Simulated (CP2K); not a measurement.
# UPBE/DZVP-MOLOPT-SR-GTH (core potential) run of doublet [SnH4]+

Aim: a single-point energy of doublet [SnH4]+. 

Program for the calculation: CP2K 2026.2.

### 1 The system as given

[SnH4]+ has 5 atoms, charge +1, and is taken as a doublet. As SMILES of the parent species, `[SnH4]`. Geometry: relaxed at PBE0-D4/def2-TZVP. That shape belongs to the parent species and isn't relaxed for this state.

Bond lengths: Sn1–H2 1.704 Å, Sn1–H3 1.704 Å, Sn1–H4 1.704 Å, Sn1–H5 1.704 Å. Angles: H2–Sn1–H3 109.5°, H2–Sn1–H4 109.5°, H2–Sn1–H5 109.5°, H3–Sn1–H4 109.5°, H3–Sn1–H5 109.5°, H4–Sn1–H5 109.5°.

### 2 A single-point energy at UPBE/DZVP-MOLOPT-SR-GTH (core potential)

File molecule.xyz:

```xyz
5

Sn     0.000030     0.000010     0.000040
H      0.823920    -0.853480     1.222940
H     -1.563610     0.403420     0.543140
H     -0.116810    -0.974610    -1.392490
H      0.856470     1.424640    -0.373640
```

File job.inp:

```
&GLOBAL
    PROJECT job
    RUN_TYPE ENERGY
    PRINT_LEVEL MEDIUM
&END GLOBAL

&FORCE_EVAL
    METHOD QS
    &DFT
        BASIS_SET_FILE_NAME BASIS_MOLOPT
        POTENTIAL_FILE_NAME GTH_POTENTIALS
        CHARGE 1
        MULTIPLICITY 2
        SPIN_POLARIZED T
        # Quickstep
        &QS
            METHOD GPW
            EPS_DEFAULT 1.0E-10
        &END QS
        &MGRID
            CUTOFF 400
            REL_CUTOFF 50
            NGRIDS 4
        &END MGRID
        &POISSON
            PERIODIC NONE
            POISSON_SOLVER MULTIPOLE
        &END POISSON
        &SCF
            SCF_GUESS ATOMIC
            EPS_SCF 1.0E-06
            MAX_SCF 40
            &OT ON
                MINIMIZER DIIS
                PRECONDITIONER FULL_SINGLE_INVERSE
            &END OT
            &OUTER_SCF
                EPS_SCF 1.0E-06
                MAX_SCF 8
            &END OUTER_SCF
        &END SCF
        # functional
        &XC
            &XC_FUNCTIONAL PBE
            &END XC_FUNCTIONAL
        &END XC
        # extra output
        &PRINT
            &MOMENTS
                PERIODIC F
                REFERENCE COM
                MAX_MOMENT 1
            &END MOMENTS
            &MO_CUBES
                NLUMO 3
                NHOMO -1
                WRITE_CUBE F
            &END MO_CUBES
            &HIRSHFELD OFF
            &END HIRSHFELD
        &END PRINT
    &END DFT
    # atoms, cell and kinds
    &SUBSYS
        # vacuum box
        &CELL
            ABC [angstrom] 9.4 9.4 9.6
            PERIODIC NONE
        &END CELL
        &TOPOLOGY
            COORD_FILE_NAME molecule.xyz
            COORD_FILE_FORMAT XYZ
            &CENTER_COORDINATES
            &END CENTER_COORDINATES
        &END TOPOLOGY
        &KIND Sn
            BASIS_SET DZVP-MOLOPT-SR-GTH-q4
            POTENTIAL GTH-PBE-q4
        &END KIND
        &KIND H
            BASIS_SET DZVP-MOLOPT-SR-GTH-q1
            POTENTIAL GTH-PBE-q1
        &END KIND
    &END SUBSYS
&END FORCE_EVAL
```

The run is started by

```sh
$ OMP_NUM_THREADS=1 cp2k.psmp -i job.inp > job.out 2>&1
```

Standard output:

```text
CP2K| version string:                                       CP2K version 2026.2
[...]
 GLOBAL| Method name                                                        CP2K
[...]
 GLOBAL| Run type                                                         ENERGY
[...]
 DFT| Spin unrestricted (spin-polarized) Kohn-Sham calculation               UKS
 DFT| Multiplicity                                                             2
[...]
 DFT| Charge                                                                   1
[...]
 FUNCTIONAL| PBE:
 QS| Method:                                                                 GPW
[...]
 QS| Density cutoff [a.u.]:                                                200.0
[...]
 QS| Relative density cutoff [a.u.]:                                        25.0
[...]
                             - Atoms:                                          5
[...]
                             - Spherical basis functions:                     33
[...]
 Number of electrons:                                                          4
[...]
     1 OT DIIS     0.80E-01    1.5     0.10880296        -5.0204606863 -5.02E+00
[...]
    31 OT DIIS     0.80E-01    1.5     0.00000082        -5.3564518318 -9.37E-11
  *** SCF run converged in    31 steps ***
[...]
  Overlap energy of the core charge distribution:               0.00000216487599
  Self energy of the core charge distribution:                -13.10225396503467
  Core Hamiltonian energy:                                      3.28226671647726
  Hartree energy:                                               6.54698235649891
  Exchange-correlation energy:                                 -2.08344910463204
  Total energy:                                                -5.35645183181455
[...]
                     Mulliken Population Analysis
 #  Atom  Element  Kind  Atomic population (alpha,beta) Net charge  Spin moment
       1     Sn       1         1.952150     1.619534     0.428316     0.332617
       2     H        2         0.511791     0.345357     0.142852     0.166433
       3     H        2         0.511846     0.345400     0.142754     0.166446
       4     H        2         0.512145     0.344740     0.143115     0.167405
       5     H        2         0.512068     0.344970     0.142962     0.167098
 # Total charge and spin        4.000000     3.000000     1.000000     1.000000
[...]
  Dipole moment [Debye]
    X= -0.1835559E-02 Y=  0.3951043E-02 Z= -0.4281807E-02  Total=      0.0061085
[...]
 HOMO - LUMO gap [eV] :    0.118321
 ENERGY| Total FORCE_EVAL ( QS ) energy [hartree]             -5.356451831814547
[...]
```

It took 50 s on 1 thread of Arm Neoverse V2, shared host; peak memory 0.92 GiB.

### 3 What came out

At UPBE/DZVP-MOLOPT-SR-GTH (core potential):

| quantity | value |
| --- | --- |
| total energy | -5.35645 Eh |
| HOMO energy (highest over α and β) | -14.57 eV |
| LUMO energy (lowest over α and β) | -14.45 eV |
| ⟨S²⟩ | 0.755 |
